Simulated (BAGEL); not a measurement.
# CHFGaN (SMILES N#[C][GaH][F]): RI-MP2/cc-pVDZ (density fitting with qzvpp-jkfit)

What is the energy change on altering one bond length of CHFGaN at RI-MP2/cc-pVDZ (density fitting with qzvpp-jkfit)? 

The calculation is run with BAGEL 1.2.2.

4 further runs of the same task are left out: 4 that didn't finish.

### Step 1. The molecule

CHFGaN has 5 atoms, charge 0, and is taken as a singlet. As SMILES, `N#[C][GaH][F]`. The shape is that of a PBE0-D4/def2-TZVP optimisation.

Bond lengths: N1–C2 1.152 Å, C2–Ga3 1.931 Å, Ga3–F4 1.741 Å, Ga3–H5 1.539 Å. Angles: N1–C2–Ga3 177.5°, C2–Ga3–F4 112.3°, C2–Ga3–H5 127.5°, F4–Ga3–H5 120.2°.

### Step 2. A single-point energy at RI-MP2/cc-pVDZ (density fitting with qzvpp-jkfit)

The input, calc.json:

```json
{ "bagel": [

{
  "title": "molecule",
  "basis": "cc-pvdz.json",
  "df_basis": "qzvpp-jkfit",
  "angstrom": true,
  "geometry": [
    { "atom": "N", "xyz": [       1.214000,      -1.657200,       1.266000 ] },
    { "atom": "C", "xyz": [       0.641000,      -0.864700,       0.656300 ] },
    { "atom": "Ga", "xyz": [      -0.259700,       0.519000,      -0.345500 ] },
    { "atom": "F", "xyz": [      -1.724700,      -0.053500,      -1.092600 ] },
    { "atom": "H", "xyz": [       0.179200,       1.982700,      -0.525600 ] }
  ]
},

{ "title": "hf" },

{ "title": "mp2", "ncore": 12 }

]}
```

The basis set cc-pVDZ is read from a file made from the Basis Set Exchange's data (not shown).

Launch:

```
$ BAGEL_NUM_THREADS=1 BAGEL calc.json > calc.out
```

What it wrote:

```text
* using 1 threads per process

  ===============================================================
  ===============================================================

  *** Geometry ***

  { "atom" : "N", "xyz" : [      2.294128,     -3.131654,      2.392393 ] },
  { "atom" : "C", "xyz" : [      1.211314,     -1.634046,      1.240227 ] },
  { "atom" : "Ga", "xyz" : [     -0.490762,      0.980768,     -0.652900 ] },
  { "atom" : "F", "xyz" : [     -3.259211,     -0.101100,     -2.064715 ] },
  { "atom" : "H", "xyz" : [      0.338639,      3.746760,     -0.993240 ] },

  Number of auxiliary basis functions:      513

  Since a DF basis is specified, we compute 2- and 3-index integrals:
    o Being stored without compression. Storage requirement is 0.022 GB

  Number of basis functions:       74
  Number of electrons      :       54

    * METHOD: MOLECULE                             0.28

  *** RHF ***

  === Nuclear Repulsion ===
   224.0305036451

      * DIIS with orbital gradients will be used.

  === RHF iteration (cc-pvdz.json) ===
      0      -2115.33009661          0.02095161           0.07
      1      -2115.44474280          0.01846051           0.07
      2      -2115.60006703          0.00184711           0.07
      3      -2115.60209090          0.00091087           0.06
      4      -2115.60261478          0.00019855           0.06
      5      -2115.60264180          0.00006734           0.06
      6      -2115.60264704          0.00003280           0.07
      7      -2115.60264850          0.00001549           0.07
      8      -2115.60264879          0.00000912           0.07
      9      -2115.60264890          0.00000369           0.07
     10      -2115.60264892          0.00000138           0.07
     11      -2115.60264892          0.00000046           0.07
     12      -2115.60264892          0.00000011           0.07
     13      -2115.60264892          0.00000005           0.07
     14      -2115.60264892          0.00000002           0.07
     15      -2115.60264892          0.00000001           0.07
     16      -2115.60264892          0.00000000           0.07
    * SCF iteration converged.

    * Permanent dipole moment:
           (   -0.165159,    -1.300154,     0.301825) a.u.

    * METHOD: HF                                   1.33

  *** RHF ***

  === Nuclear Repulsion ===
   224.0305036451

      * DIIS with orbital gradients will be used.

  === RHF iteration (cc-pvdz.json) ===
      0      -2115.60264892          0.00000000           0.07
    * SCF iteration converged.

    * Permanent dipole moment:
           (   -0.165159,    -1.300154,     0.301825) a.u.

  === DF-MP2 calculation ===

    * freezing 12 orbitals
    * 3-index integral transformation done
    * assembly done

      MP2 correlation energy:   -0.5431599433      0.04

      MP2 total energy:       -2116.1458088626

    * METHOD: MP2                                  0.18

  ===============================================================
```

Run time: 1.9 s. Hardware: 1 thread of Intel Xeon 6975P-C (Granite Rapids), shared host; peak memory 0.12 GiB.

### Step 3. The distorted shape

The input, calc.json:

```json
{ "bagel" : [

{
  "title" : "molecule",
  "basis" : "cc-pvdz.json",
  "df_basis" : "qzvpp-jkfit",
  "angstrom" : true,
  "geometry" : [
    { "atom" : "N", "xyz" : [       1.148155,      -1.876790,       1.293019 ] },
    { "atom" : "C", "xyz" : [       0.575155,      -1.084290,       0.683319 ] },
    { "atom" : "Ga", "xyz" : [      -0.325545,       0.299410,      -0.318481 ] },
    { "atom" : "F", "xyz" : [      -1.790545,      -0.273090,      -1.065581 ] },
    { "atom" : "H", "xyz" : [       0.179200,       1.982700,      -0.525600 ] }
  ]
},

{
  "title" : "hf"
},

{
  "title" : "mp2",
  "ncore" : 12
}

]}
```

The basis set cc-pVDZ is read from a file made from the Basis Set Exchange's data (not shown).

Launch:

```
$ BAGEL_NUM_THREADS=1 BAGEL calc.json > calc.out
```

What it wrote:

```text
* using 1 threads per process

  ===============================================================
  ===============================================================

  *** Geometry ***

  { "atom" : "N", "xyz" : [      2.169698,     -3.546619,      2.443452 ] },
  { "atom" : "C", "xyz" : [      1.086885,     -2.049011,      1.291286 ] },
  { "atom" : "Ga", "xyz" : [     -0.615191,      0.565803,     -0.601842 ] },
  { "atom" : "F", "xyz" : [     -3.383640,     -0.516065,     -2.013656 ] },
  { "atom" : "H", "xyz" : [      0.338639,      3.746760,     -0.993240 ] },

  Number of auxiliary basis functions:      513

  Since a DF basis is specified, we compute 2- and 3-index integrals:
    o Being stored without compression. Storage requirement is 0.022 GB

  Number of basis functions:       74
  Number of electrons      :       54

    * METHOD: MOLECULE                             0.23

  *** RHF ***

  === Nuclear Repulsion ===
   222.4302195395

      * DIIS with orbital gradients will be used.

  === RHF iteration (cc-pvdz.json) ===
      0      -2115.31751267          0.02095829           0.06
      1      -2115.43012758          0.01856374           0.06
      2      -2115.58767739          0.00186624           0.06
      3      -2115.58984123          0.00092181           0.06
      4      -2115.59038715          0.00020285           0.06
      5      -2115.59041549          0.00006850           0.06
      6      -2115.59042090          0.00003303           0.06
      7      -2115.59042236          0.00001558           0.06
      8      -2115.59042265          0.00000923           0.05
      9      -2115.59042276          0.00000382           0.05
     10      -2115.59042278          0.00000143           0.05
     11      -2115.59042278          0.00000048           0.05
     12      -2115.59042278          0.00000011           0.05
     13      -2115.59042279          0.00000005           0.05
     14      -2115.59042279          0.00000002           0.05
     15      -2115.59042279          0.00000001           0.05
     16      -2115.59042279          0.00000000           0.05
    * SCF iteration converged.

    * Permanent dipole moment:
           (   -0.142042,    -1.173849,     0.276960) a.u.

    * METHOD: HF                                   1.14

  *** RHF ***

  === Nuclear Repulsion ===
   222.4302195395

      * DIIS with orbital gradients will be used.

  === RHF iteration (cc-pvdz.json) ===
      0      -2115.59042279          0.00000000           0.05
    * SCF iteration converged.

    * Permanent dipole moment:
           (   -0.142042,    -1.173849,     0.276960) a.u.

  === DF-MP2 calculation ===

    * freezing 12 orbitals
    * 3-index integral transformation done
    * assembly done

      MP2 correlation energy:   -0.5437950918      0.03

      MP2 total energy:       -2116.1342178768

    * METHOD: MP2                                  0.13

  ===============================================================
```

It took 1.6 s on 1 thread of Intel Xeon 6975P-C (Granite Rapids), shared host; peak memory 0.12 GiB.

### Step 4. Outcome

Level: RI-MP2/cc-pVDZ (density fitting with qzvpp-jkfit), 12 core orbitals frozen.

| quantity | value |
| --- | --- |
| first shape: total energy | -2116.14581 Eh |
| first shape: correlation energy (12 core orbitals frozen) | -543.2 mEh |
| distorted shape: total energy | -2116.13422 Eh |
| distorted shape: correlation energy (12 core orbitals frozen) | -543.8 mEh |
| energy change with the Ga3–H5 bond stretched from 1.539 to 1.770 Å | 0.315 eV |

With the Ga3–H5 bond stretched from 1.539 to 1.770 Å the energy rises by 0.32 eV (7.3 kcal/mol). The first shape isn't relaxed at this level, so the change isn't measured from a minimum.
